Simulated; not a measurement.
**HfPt: a trial structure relaxed**

Where does HfPt go from the start given, NaTl (B32) type (Fd-3m, No. 227)?

Computed with an electronic-structure code (DFT PBE, scalar-relativistic, plane waves, PAW, unless a step's input says otherwise).

1 further run of the same task is left out (it didn't finish).

## (1) Starting point

The structure is cubic, space group Fd-3m (No. 227). The conventional cell has a = 6.751 Å, b = 6.751 Å, c = 6.751 Å, α = 90.00°, β = 90.00°, γ = 90.00°. Hf (site symmetry -43m) is surrounded by 4 Hf at 2.92 Å and 4 Pt at 2.92 Å. Around Pt (site symmetry -43m) lie 4 Hf at 2.92 Å and 4 Pt at 2.92 Å.

As a file:

```xyz
4
Lattice="0.0000 3.3757 3.3757 3.3757 0.0000 3.3757 3.3757 3.3757 0.0000" Properties=species:S:1:pos:R:3 pbc="T T T"
Hf    3.3757    3.3757    3.3757
Hf    5.0635    5.0635    5.0635
Pt    0.0000    0.0000    0.0000
Pt    1.6878    1.6878    1.6878
```

## (2) Probe: one point at the start

Input file input.yaml:

```yaml
crystal:
  lattice:
    - [0.0, 3.3756913588, 3.3756913588]
    - [3.3756913588, 0.0, 3.3756913588]
    - [3.3756913588, 3.3756913588, 0.0]
  atoms:
    - { symbol: Hf, position: [0.5, 0.5, 0.5] }
    - { symbol: Hf, position: [0.75, 0.75, 0.75] }
    - { symbol: Pt, position: [0.0, 0.0, 0.0] }
    - { symbol: Pt, position: [0.25, 0.25, 0.25] }
basis:
  ecutwfc: 420
kpoints:
  mp_grid: { grid: [6, 6, 6] }
hamiltonian:
  xc: pbe
scf:
  occupations: { method: gaussian, width: 0.1 }
  lower_state_search: "off"
output:
  forces: true
  stress: true
  eigenvalues: true
```

Command:

```sh
$ dft run input.yaml --threads 1 --pin off --max-ram 2560MiB --backend cpu --events-out ev --progress --plain --runs-dir out
```

Standard output, cut to the lines that bear on the results:

```text
[...]
SCF converged after 8 iterations
Free energy (F): -56491.388087 eV
[...]
E sigma→0 (E₀):  -56491.384743 eV
Entropy (-TS):   -0.006687 eV (-1.672 meV/atom)
Fermi energy:    20.816556 eV
[...]
--- Forces (eV/Å), atoms counted from 1 ---
  atom   1  Hf     0.00000000    -0.00000000     0.00000000
  atom   2  Hf     0.00000000    -0.00000000     0.00000000
  atom   3  Pt     0.00000000     0.00000000     0.00000000
  atom   4  Pt     0.00000000     0.00000000    -0.00000000
[...]
--- Stress (GPa, compression-positive) ---
      -13.320726      -0.000000       0.000000
       -0.000000     -13.320726      -0.000000
        0.000000       0.000000     -13.320726
  P = ⅓ Tr σ = -13.3207 GPa (-133.207 kbar)
--- Band table (eV; the first three rows and the last of 16) ---
[...]
```

It took 5.4 s on 1 thread of Arm Neoverse V1, shared host; peak memory 0.37 GiB.

The probe gives pressure -13.3 GPa, largest force 0.00 eV/Å, gap on this mesh 0.14 eV. With stress or forces this large, a rough relaxation on a coarse mesh goes ahead of the careful one.

## (3) Rough relaxation on the coarse mesh

input.yaml: that of step 2 with these lines changed.

```diff
@@ -13,3 +13,3 @@
 kpoints:
-  mp_grid: { grid: [6, 6, 6] }
+  mp_grid: { grid: [4, 4, 4] }
 hamiltonian:
@@ -23 +23,6 @@
   eigenvalues: true
+relax:
+  adjacent_minimum: "off"
+  f_tol: 0.04
+  max_steps: 70
+  cell: { stress_tol: 0.4 }
```

Command:

```sh
$ dft run input.yaml --threads 1 --pin off --max-ram 2560MiB --backend cpu --events-out ev --progress --plain --runs-dir out
```

Standard output:

```text
Warning: RAYON_NUM_THREADS=1 ignored (pool sized by the plan → 1); use --threads N
Engine: dft, aarch64-unknown-linux-gnu
Pseudopotentials: kind: paw
Pseudopotential: Hf, paw, valence charge 26, recommended cutoff 420 eV (normal), Hf.paw
Pseudopotential: Pt, paw, valence charge 18, recommended cutoff 420 eV (normal), Pt.paw
Functional definition: PBE
  parameter kappa = 0.804
  parameter beta = 0.06672455060314922
  exchange = pbe_x(kappa = kappa, mu = beta*pi^2/3)
  correlation = pbe_c(beta = beta)
Crystal: 4 atoms, lattice volume = 76.934 Å³
Basis set: ecut = 420 eV, 1459 PW (Γ), exchange–correlation on 64×64×64 points (8 copies of the dense FFT grid, shifted against one another)
Bands: 53, of which v1, the nominal top of the filled ones, is band 44 counted from 1 (43 counted from 0)
Symmetry: 48 space group operations
Space group: Fd-3m (ITA 227), of the structure as read, at distance tolerance 4.3e-5 Å
k-points: 8 of 64
Non-local potential: Hf, projectors of the file, l = 0: 3, l = 1: 2, l = 2: 2, l = 3: 3
Non-local potential: Pt, projectors of the file, l = 0: 3, l = 1: 2, l = 2: 2, l = 3: 1
PAW form: soft (Blöchl's): semilocal exchange-correlation on the pseudo side does not see the compensation charge
PAW one-centre angular grid: Hf, 590 points (default); XC on 64 Gauss nodes
PAW one-centre angular grid: Pt, 590 points (default); XC on 64 Gauss nodes
Initial density: superposition of atomic densities (neutral atoms: chi_scale 0, normalization atom), corrected by the library's trained network
Initial wavefunctions: pseudopotential atomic-orbital guess
Functional: x = pbe(κ = 0.804, μ = 0.2195149727645171), c = pbe(β = 0.06672455060314922)
SCF iter   1: F=—  HF=-56491.400360 eV  |F-HF|=—  |Δ(HF+E_count)|=         —  Δρ=7.48e-3  dr2=8.57e-2  ethr=1.77e-3  ⟨swp⟩=5.4  Hψ=1265  notcnv=0
preconditioner: auto → Resta (q_TF=auto, 2.790 Å⁻¹)  ε∞=6.7  [insulator: Δε(μ)=0.402 eV  Ē_g=14.617 eV  σ=0.100 eV  W_gap=1.00  n_scr=26 (ndim 8)  ℏωp=34.9 eV  f_vac=0.000  D(μ)=0.06/eV (n_scr^D=0)  ε∞_Penn≈6.7]
SCF iter   2: F=—  HF=-56491.392896 eV  |F-HF|=—  |Δ(HF+E_count)|=   7.46e-3  Δρ=4.19e-3  dr2=2.63e-2  ethr=9.74e-5  ⟨swp⟩=1.0  Hψ=488  notcnv=0
SCF iter   3: F=—  HF=-56491.389321 eV  |F-HF|=—  |Δ(HF+E_count)|=   3.57e-3  Δρ=7.68e-4  dr2=5.56e-4  ethr=2.99e-5  ⟨swp⟩=2.0  Hψ=621  notcnv=0
SCF iter   4: F=—  HF=-56491.388282 eV  |F-HF|=—  |Δ(HF+E_count)|=   1.04e-3  Δρ=3.66e-4  dr2=7.30e-5  ethr=6.31e-7  ⟨swp⟩=3.0  Hψ=768  notcnv=0
SCF iter   5: F=—  HF=-56491.388302 eV  |F-HF|=—  |Δ(HF+E_count)|=   2.07e-5  Δρ=9.75e-5  dr2=4.77e-6  ethr=8.29e-8  ⟨swp⟩=2.2  Hψ=748  notcnv=0
SCF iter   6: F=—  HF=-56491.388301 eV  |F-HF|=—  |Δ(HF+E_count)|=   1.00e-6  Δρ=2.04e-5  dr2=3.43e-7  ethr=5.43e-9  ⟨swp⟩=2.1  Hψ=724  notcnv=0
SCF iter   7: F=—  HF=-56491.388301 eV  |F-HF|=—  |Δ(HF+E_count)|=   6.47e-8  Δρ=5.56e-6  dr2=1.09e-8  ethr=1.14e-10  ⟨swp⟩=9.9  Hψ=1846  notcnv=0
SCF iter   8: F=-56491.388301 eV  HF=-56491.388301 eV  |F-HF|=4.66e-10  |Δ(HF+E_count)|=   5.22e-9  Δρ=1.44e-6  dr2=1.37e-9  ethr=1.23e-11  ⟨swp⟩=4.2  Hψ=1333  notcnv=0
SCF 1 converged in 8 iterations: F = -56491.388301 eV  dr2 = 1.37e-9
relax step   1: F+E_penalty+E_count = -56491.38830139 eV  Δ(F+E_penalty+E_count) = +0.000e0 eV  max|allowed force component| = 2.082e-17 eV/Å  Δτ_max = 0.0000 Å  P = -13.724 GPa  Ω = 76.934 Å³  (8 SCF iters, dr2 threshold 1.00e-7 eV, accepted)
Crystal: 4 atoms, lattice volume = 66.142 Å³
Basis set: ecut = 420 eV, 1291 PW (Γ), exchange–correlation on 64×64×64 points (8 copies of the dense FFT grid, shifted against one another)
Initial density: handed on by an earlier stage of this run
Initial wavefunctions: those handed on with the density
SCF iter   1: F=—  HF=-56492.250414 eV  |F-HF|=—  |Δ(HF+E_count)|=         —  Δρ=5.51e-2  dr2=4.95e0  ethr=3.10e-3  ⟨swp⟩=5.5  Hψ=1430  notcnv=0
preconditioner: auto → Resta (q_TF=auto, 2.861 Å⁻¹)  ε∞=7.1  [insulator: Δε(μ)=0.629 eV  Ē_g=15.267 eV  σ=0.100 eV  W_gap=1.00  n_scr=26 (ndim 8)  ℏωp=37.7 eV  f_vac=0.000  D(μ)=0.00/eV (n_scr^D=0)  ε∞_Penn≈7.1]
SCF iter   2: F=—  HF=-56491.749200 eV  |F-HF|=—  |Δ(HF+E_count)|=   5.01e-1  Δρ=2.72e-2  dr2=1.28e0  ethr=3.10e-3  ⟨swp⟩=2.0  Hψ=536  notcnv=0  defer=13
SCF iter   3: F=—  HF=-56491.562207 eV  |F-HF|=—  |Δ(HF+E_count)|=   1.87e-1  Δρ=5.00e-3  dr2=3.56e-2  ethr=1.45e-3  ⟨swp⟩=2.0  Hψ=528  notcnv=0  defer=17
SCF iter   4: F=—  HF=-56491.553642 eV  |F-HF|=—  |Δ(HF+E_count)|=   8.56e-3  Δρ=2.57e-3  dr2=2.78e-3  ethr=4.04e-5  ⟨swp⟩=2.0  Hψ=802  notcnv=0  defer=19
SCF iter   5: F=—  HF=-56491.551587 eV  |F-HF|=—  |Δ(HF+E_count)|=   2.06e-3  Δρ=7.73e-4  dr2=2.03e-4  ethr=3.15e-6  ⟨swp⟩=3.4  Hψ=778  notcnv=0  defer=19
SCF iter   6: F=—  HF=-56491.551677 eV  |F-HF|=—  |Δ(HF+E_count)|=   9.01e-5  Δρ=1.89e-4  dr2=4.72e-5  ethr=2.30e-7  ⟨swp⟩=2.0  Hψ=681  notcnv=0  defer=19
SCF iter   7: F=—  HF=-56491.551672 eV  |F-HF|=—  |Δ(HF+E_count)|=   4.78e-6  Δρ=4.27e-5  dr2=1.59e-6  ethr=5.37e-8  ⟨swp⟩=2.1  Hψ=499  notcnv=0  defer=19
SCF iter   8: F=-56491.551672 eV  HF=-56491.551672 eV  |F-HF|=3.26e-9  |Δ(HF+E_count)|=   1.53e-7  Δρ=7.73e-6  dr2=2.29e-8  ethr=4.55e-10  ⟨swp⟩=10.0  Hψ=1961  notcnv=0
SCF 2 converged in 8 iterations: F = -56491.551672 eV  dr2 = 2.29e-8
relax step   2: F+E_penalty+E_count = -56491.55167226 eV  Δ(F+E_penalty+E_count) = -1.634e-1 eV  max|allowed force component| = 1.064e-16 eV/Å  Δτ_max = 0.0000 Å  P = +12.788 GPa  Ω = 66.142 Å³  energy of the carried Pulay correction = +3.524e-3 eV  (8 SCF iters, dr2 threshold 4.00e-7 eV, accepted)
Crystal: 4 atoms, lattice volume = 70.942 Å³
Basis set: ecut = 420 eV, 1411 PW (Γ), exchange–correlation on 64×64×64 points (8 copies of the dense FFT grid, shifted against one another)
iter 1 solved again at ethr=1.25e-3 eV; its pass at ethr=3.10e-3 eV (dr2=1.10e0 eV) is discarded
SCF iter   1: F=—  HF=-56491.874701 eV  |F-HF|=—  |Δ(HF+E_count)|=         —  Δρ=2.45e-2  dr2=1.10e0  ethr=1.25e-3  ⟨swp⟩=1.0  Hψ=1712  notcnv=0
preconditioner: auto → Resta (q_TF=auto, 2.828 Å⁻¹)  ε∞=6.9  [insulator: Δε(μ)=0.561 eV  Ē_g=14.921 eV  σ=0.100 eV  W_gap=1.00  n_scr=26 (ndim 8)  ℏωp=36.4 eV  f_vac=0.000  D(μ)=0.00/eV (n_scr^D=0)  ε∞_Penn≈6.9]
SCF iter   2: F=—  HF=-56491.740912 eV  |F-HF|=—  |Δ(HF+E_count)|=   1.34e-1  Δρ=1.13e-2  dr2=2.53e-1  ethr=1.25e-3  ⟨swp⟩=2.0  Hψ=490  notcnv=0
SCF iter   3: F=—  HF=-56491.700395 eV  |F-HF|=—  |Δ(HF+E_count)|=   4.05e-2  Δρ=1.85e-3  dr2=2.69e-3  ethr=2.87e-4  ⟨swp⟩=1.8  Hψ=523  notcnv=0  defer=5
SCF iter   4: F=—  HF=-56491.700242 eV  |F-HF|=—  |Δ(HF+E_count)|=   1.53e-4  Δρ=1.06e-3  dr2=3.72e-4  ethr=3.05e-6  ⟨swp⟩=2.0  Hψ=772  notcnv=0  defer=5
SCF iter   5: F=—  HF=-56491.699607 eV  |F-HF|=—  |Δ(HF+E_count)|=   6.35e-4  Δρ=3.29e-4  dr2=5.12e-5  ethr=4.23e-7  ⟨swp⟩=2.8  Hψ=758  notcnv=0  defer=5
SCF iter   6: F=—  HF=-56491.699626 eV  |F-HF|=—  |Δ(HF+E_count)|=   1.93e-5  Δρ=9.48e-5  dr2=1.14e-5  ethr=5.82e-8  ⟨swp⟩=2.0  Hψ=743  notcnv=0  defer=5
SCF iter   7: F=—  HF=-56491.699625 eV  |F-HF|=—  |Δ(HF+E_count)|=   9.50e-7  Δρ=1.65e-5  dr2=1.48e-7  ethr=4.55e-10  ⟨swp⟩=8.2  Hψ=1997  notcnv=0
SCF iter   8: F=-56491.699625 eV  HF=-56491.699625 eV  |F-HF|=1.27e-8  |Δ(HF+E_count)|=   4.91e-8  Δρ=5.11e-6  dr2=2.58e-8  ethr=1.68e-10  ⟨swp⟩=4.6  Hψ=1473  notcnv=0
SCF 3 converged in 8 iterations: F = -56491.699625 eV  dr2 = 2.58e-8
relax step   3: F+E_penalty+E_count = -56491.69962492 eV  Δ(F+E_penalty+E_count) = -1.480e-1 eV  max|allowed force component| = 1.318e-16 eV/Å  Δτ_max = 0.0000 Å  P = -1.861 GPa  Ω = 70.942 Å³  energy of the carried Pulay correction = +1.893e-3 eV  (8 SCF iters, dr2 threshold 4.00e-7 eV, accepted)
Crystal: 4 atoms, lattice volume = 70.294 Å³
Basis set: ecut = 420 eV, 1363 PW (Γ), exchange–correlation on 64×64×64 points (8 copies of the dense FFT grid, shifted against one another)
iter 1 solved again at ethr=2.22e-5 eV; its pass at ethr=3.10e-3 eV (dr2=1.96e-2 eV) is discarded
SCF iter   1: F=—  HF=-56491.706879 eV  |F-HF|=—  |Δ(HF+E_count)|=         —  Δρ=3.28e-3  dr2=1.94e-2  ethr=2.22e-5  ⟨swp⟩=1.0  Hψ=1297  notcnv=0
preconditioner: auto → Resta (q_TF=auto, 2.832 Å⁻¹)  ε∞=7.0  [insulator: Δε(μ)=0.535 eV  Ē_g=14.965 eV  σ=0.100 eV  W_gap=1.00  n_scr=26 (ndim 8)  ℏωp=36.5 eV  f_vac=0.000  D(μ)=0.00/eV (n_scr^D=0)  ε∞_Penn≈7.0]
SCF iter   2: F=—  HF=-56491.704761 eV  |F-HF|=—  |Δ(HF+E_count)|=   2.12e-3  Δρ=1.56e-3  dr2=4.64e-3  ethr=2.20e-5  ⟨swp⟩=1.1  Hψ=425  notcnv=0
SCF iter   3: F=—  HF=-56491.704063 eV  |F-HF|=—  |Δ(HF+E_count)|=   6.98e-4  Δρ=2.75e-4  dr2=8.15e-5  ethr=5.27e-6  ⟨swp⟩=2.0  Hψ=462  notcnv=0
SCF iter   4: F=—  HF=-56491.704038 eV  |F-HF|=—  |Δ(HF+E_count)|=   2.45e-5  Δρ=1.55e-4  dr2=9.17e-6  ethr=9.27e-8  ⟨swp⟩=2.0  Hψ=760  notcnv=0
SCF iter   5: F=—  HF=-56491.704032 eV  |F-HF|=—  |Δ(HF+E_count)|=   6.25e-6  Δρ=5.15e-5  dr2=9.28e-7  ethr=1.04e-8  ⟨swp⟩=2.1  Hψ=682  notcnv=0
SCF iter   6: F=-56491.704032 eV  HF=-56491.704032 eV  |F-HF|=9.17e-9  |Δ(HF+E_count)|=   3.46e-7  Δρ=1.07e-5  dr2=4.79e-8  ethr=4.55e-10  ⟨swp⟩=5.9  Hψ=1793  notcnv=0
SCF 4 converged in 6 iterations: F = -56491.704032 eV  dr2 = 4.79e-8
relax step   4: F+E_penalty+E_count = -56491.70403212 eV  Δ(F+E_penalty+E_count) = -4.407e-3 eV  max|allowed force component| = 1.295e-16 eV/Å  Δτ_max = 0.0000 Å  P = -0.198 GPa  Ω = 70.294 Å³  energy of the carried Pulay correction = +2.107e-3 eV  (6 SCF iters, dr2 threshold 4.00e-7 eV, accepted)
Initial wavefunctions: pseudopotential atomic-orbital guess (no wavefunctions were taken with the density)
iter 1 solved again at ethr=6.78e-9 eV; its pass at ethr=3.10e-3 eV (dr2=5.96e-6 eV) is discarded
SCF iter   1: F=—  HF=-56491.701534 eV  |F-HF|=—  |Δ(HF+E_count)|=         —  Δρ=2.11e-4  dr2=5.29e-6  ethr=6.78e-9  ⟨swp⟩=4.2  Hψ=2699  notcnv=0
preconditioner: auto → Resta (q_TF=auto, 2.832 Å⁻¹)  ε∞=7.0  [insulator: Δε(μ)=0.537 eV  Ē_g=14.963 eV  σ=0.100 eV  W_gap=1.00  n_scr=26 (ndim 8)  ℏωp=36.5 eV  f_vac=0.000  D(μ)=0.00/eV (n_scr^D=0)  ε∞_Penn≈7.0]
SCF iter   2: F=—  HF=-56491.701537 eV  |F-HF|=—  |Δ(HF+E_count)|=   3.02e-6  Δρ=1.20e-4  dr2=2.54e-6  ethr=6.01e-9  ⟨swp⟩=2.2  Hψ=778  notcnv=0
SCF iter   3: F=—  HF=-56491.701537 eV  |F-HF|=—  |Δ(HF+E_count)|=   3.45e-8  Δρ=6.41e-5  dr2=5.46e-7  ethr=2.88e-9  ⟨swp⟩=2.0  Hψ=671  notcnv=0
SCF iter   4: F=—  HF=-56491.701537 eV  |F-HF|=—  |Δ(HF+E_count)|=   1.52e-7  Δρ=2.68e-5  dr2=9.60e-8  ethr=6.21e-10  ⟨swp⟩=2.5  Hψ=727  notcnv=0
SCF iter   5: F=—  HF=-56491.701538 eV  |F-HF|=—  |Δ(HF+E_count)|=   3.75e-8  Δρ=6.57e-6  dr2=5.37e-9  ethr=1.09e-10  ⟨swp⟩=2.0  Hψ=776  notcnv=0
SCF iter   6: F=-56491.701538 eV  HF=-56491.701538 eV  |F-HF|=8.00e-11  |Δ(HF+E_count)|=   3.31e-9  Δρ=9.90e-7  dr2=1.28e-10  ethr=2.91e-12  ⟨swp⟩=4.2  Hψ=1460  notcnv=0
SCF 5 converged in 6 iterations: F = -56491.701538 eV  dr2 = 1.28e-10
relax step   5: F+E_penalty+E_count = -56491.70153750 eV  Δ(F+E_penalty+E_count) = +2.495e-3 eV  max|allowed force component| = 1.631e-16 eV/Å  Δτ_max = 0.0000 Å  P = -0.182 GPa  Ω = 70.294 Å³  stress off target by 1.82e-1 GPa  SCF on the basis re-selected at this cell (its energy is not comparable with the rows above)  (6 SCF iters)
basis re-selected at this cell: Δ(F+E_penalty+E_count) = +2.495e-3 eV, ΔP = +0.016 GPa vs the last step (what re-selecting the basis moved, of the pressure what is left beyond the Pulay correction that the steps carried, after the strain that the cell walked since its last selection, with what the two solves' SCF thresholds leave and, on support functions, any second-order correction that the steps lacked; it is no measure of the basis error at this ecutwfc). This SCF's stress stands 1.82e-1 GPa from its target on what of the cell is left free (relax.cell.stress_tol is 4.00e-1 GPa) and its largest allowed force component is 1.63e-16 eV/Å (relax.f_tol is 4.00e-2 eV/Å): within both
SCF converged after 6 iterations
Free energy (F): -56491.701538 eV
Harris-Foulkes:  -56491.701538 eV  (|F-HF|=8.00e-11)
Internal energy: -56491.701520 eV  (E = F + TS)
E sigma→0 (E₀):  -56491.701529 eV
Entropy (-TS):   -0.000018 eV (-0.004 meV/atom)
Fermi energy:    23.057434 eV
--- Per-component energies (eV) ---
  E_band       = -66.431053
  E_kinetic    = 2126.033079
  E_local      = -12581.584114  (includes V_loc(G=0)·N_el)
  E_nonlocal   = -2092.915704
  E_hartree    = 5678.163066
  E_xc         = -1127.053037
  E_vxc        = -1142.620438  (∫ρ·V_xc dr)
  E_paw        = -32762.432933  (= ΣΔE_a)
  E_vpaw       = 2268.329404  (= ΣTr[D̂ρ^β])
  E_aug_tail   = 0.000393  (compensation charges beyond the density's cutoff)
  E_ewald      = -15731.912270
  E_smearing   = -0.000018  (= −TS)
  E_closure    = 0.000000  (closes the sum)
  Σ components = -56491.701538   (vs F -56491.701538, Δ=0.00e0)
--- Forces (eV/Å), atoms counted from 1 ---
  atom   1  Hf    -0.00000000     0.00000000    -0.00000000
  atom   2  Hf     0.00000000     0.00000000     0.00000000
  atom   3  Pt     0.00000000    -0.00000000     0.00000000
  atom   4  Pt     0.00000000    -0.00000000    -0.00000000
  max |Σ_I F_I| component: 1.16e-16 eV/Å
--- Stress (GPa, compression-positive) ---
       -0.181791       0.000000       0.000000
        0.000000      -0.181791      -0.000000
       -0.000000       0.000000      -0.181791
  P = ⅓ Tr σ = -0.1818 GPa (-1.818 kbar)
--- Band table (eV; the first three rows and the last of 8) ---
  k-point 0: bands = ["-75.7576", "-75.7420", "-39.2592", "-39.0972", "-29.9962", "-29.9962", "-29.9962", "-29.8935", "-29.8935", "-29.8935", "-8.1958", "-8.1958", "-8.1958", "-7.6192", "-7.6192", "-7.6192", "10.7827", "10.8122", "10.8122", "10.8122", "10.8266", "10.8266", "10.8266", "10.8686", "10.8686", "10.8686", "10.8908", "10.8908", "10.8908", "10.8997", "13.9473", "17.3159", "17.3159", "18.7228", "18.7228", "18.7228", "19.2886", "19.2886", "19.2886", "21.2224", "21.2224", "22.3575", "22.3575", "22.3575", "25.0229", "25.0229", "26.0977", "26.0977", "26.0977", "27.4935", "28.1948", "28.1948", "28.4983"]
  k-point 1: bands = ["-75.7560", "-75.7436", "-39.2426", "-39.1144", "-30.0010", "-30.0010", "-29.9924", "-29.8969", "-29.8888", "-29.8888", "-8.2299", "-8.2299", "-8.1938", "-7.6290", "-7.5829", "-7.5829", "10.7898", "10.8103", "10.8103", "10.8131", "10.8228", "10.8351", "10.8351", "10.8609", "10.8609", "10.8657", "10.8852", "10.8852", "10.8901", "10.8943", "14.8797", "17.8121", "17.8121", "18.1401", "18.5581", "18.5581", "19.1147", "19.4369", "19.4369", "20.9299", "20.9299", "21.9706", "22.1362", "22.1362", "23.3699", "24.6495", "24.6495", "25.8304", "25.8304", "27.8747", "27.8747", "28.1239", "30.2912"]
  k-point 2: bands = ["-75.7537", "-75.7459", "-39.2194", "-39.1381", "-30.0053", "-30.0053", "-29.9876", "-29.9013", "-29.8845", "-29.8845", "-8.2607", "-8.2607", "-8.1970", "-7.6327", "-7.5499", "-7.5499", "10.7984", "10.8140", "10.8182", "10.8182", "10.8227", "10.8264", "10.8264", "10.8561", "10.8678", "10.8678", "10.8726", "10.8726", "10.8891", "10.8895", "16.7368", "17.5299", "18.2825", "18.4887", "18.4887", "18.5285", "18.5285", "19.6280", "19.6280", "20.0971", "20.0971", "20.1072", "22.3478", "22.3478", "23.6302", "23.6302", "23.9490", "26.5100", "26.5100", "26.9276", "27.1196", "27.1196", "29.1146"]
  k-point 7: bands = ["-75.7498", "-75.7498", "-39.1789", "-39.1789", "-30.0137", "-30.0137", "-29.9454", "-29.9454", "-29.8752", "-29.8752", "-8.3282", "-8.3282", "-7.9118", "-7.9118", "-7.4835", "-7.4835", "10.8057", "10.8057", "10.8192", "10.8192", "10.8327", "10.8327", "10.8469", "10.8469", "10.8595", "10.8595", "10.8690", "10.8690", "10.8851", "10.8851", "17.2279", "17.2279", "17.5550", "17.5550", "18.8266", "18.8266", "19.4054", "19.4054", "20.3440", "20.3440", "21.0626", "21.0626", "21.4698", "21.4698", "23.8684", "23.8684", "24.5963", "24.5963", "26.7493", "26.7493", "26.9698", "26.9698", "27.6206"]
--- Relaxed structure (4 steps of the walk, 4 accepted, 1 SCFs on fresh bases) ---
  F+E_penalty+E_count = -56491.70153750 eV   max|allowed force component| = 1.631e-16 eV/Å   (the final SCF, on the basis selected at the relaxed cell)
  cell:  # Å, volume = 70.2938 Å³
    - [-1.126554910398009e-34, 3.275635603277327, 3.275635603277327]
    - [3.275635603277327, -1.638480569327988e-33, 3.275635603277327]
    - [3.275635603277327, 3.275635603277327, -5.071487476491391e-34]
  atoms:
    - { symbol: Hf, position: [0.49999999999999994, 0.49999999999999994, 0.49999999999999994] }
    - { symbol: Hf, position: [0.7499999999999999, 0.7499999999999999, 0.7499999999999999] }
    - { symbol: Pt, position: [1.134372189346106e-34, -1.543474196335561e-33, 8.327643904760853e-35] }
    - { symbol: Pt, position: [0.24999999999999997, 0.24999999999999997, 0.24999999999999997] }
```

Run time: 15 s. Hardware: 1 thread of Arm Neoverse V1, shared host; peak memory 0.35 GiB.

Relaxation path:

```
step  energy from step 1 (eV/cell)  largest force component (eV/Å)  pressure (GPa)  volume (Å³)
   1                        0.0000                          0.0000          -13.72        76.93
   2                       -0.1634                          0.0000           12.79        66.14
   3                       -0.3113                          0.0000           -1.86        70.94
   4                       -0.3157                          0.0000           -0.20        70.29
   5                       -0.3132                          0.0000           -0.18        70.29
```

Step 1 is the start. Step 5 repeats the geometry before it on a plane-wave basis chosen anew for that cell, so its energy need not be comparable with the rows above.

Lengths and angles in the start's conventional setting:

|  | before | after | change |
| --- | --- | --- | --- |
| a (Å) | 6.751 | 6.551 | -3.0 % |
| b (Å) | 6.751 | 6.551 | -3.0 % |
| c (Å) | 6.751 | 6.551 | -3.0 % |
| volume (Å³/atom) | 19.23 | 17.57 | -8.6 % |
| shortest distance (Å) | 2.923 | 2.837 | -3.0 % |
| space group (0.01 Å) | Fd-3m | Fd-3m | same |

The run keeps the 48 symmetry operations of the start, so it could not have lowered the symmetry.

[end of part 1 of 2]
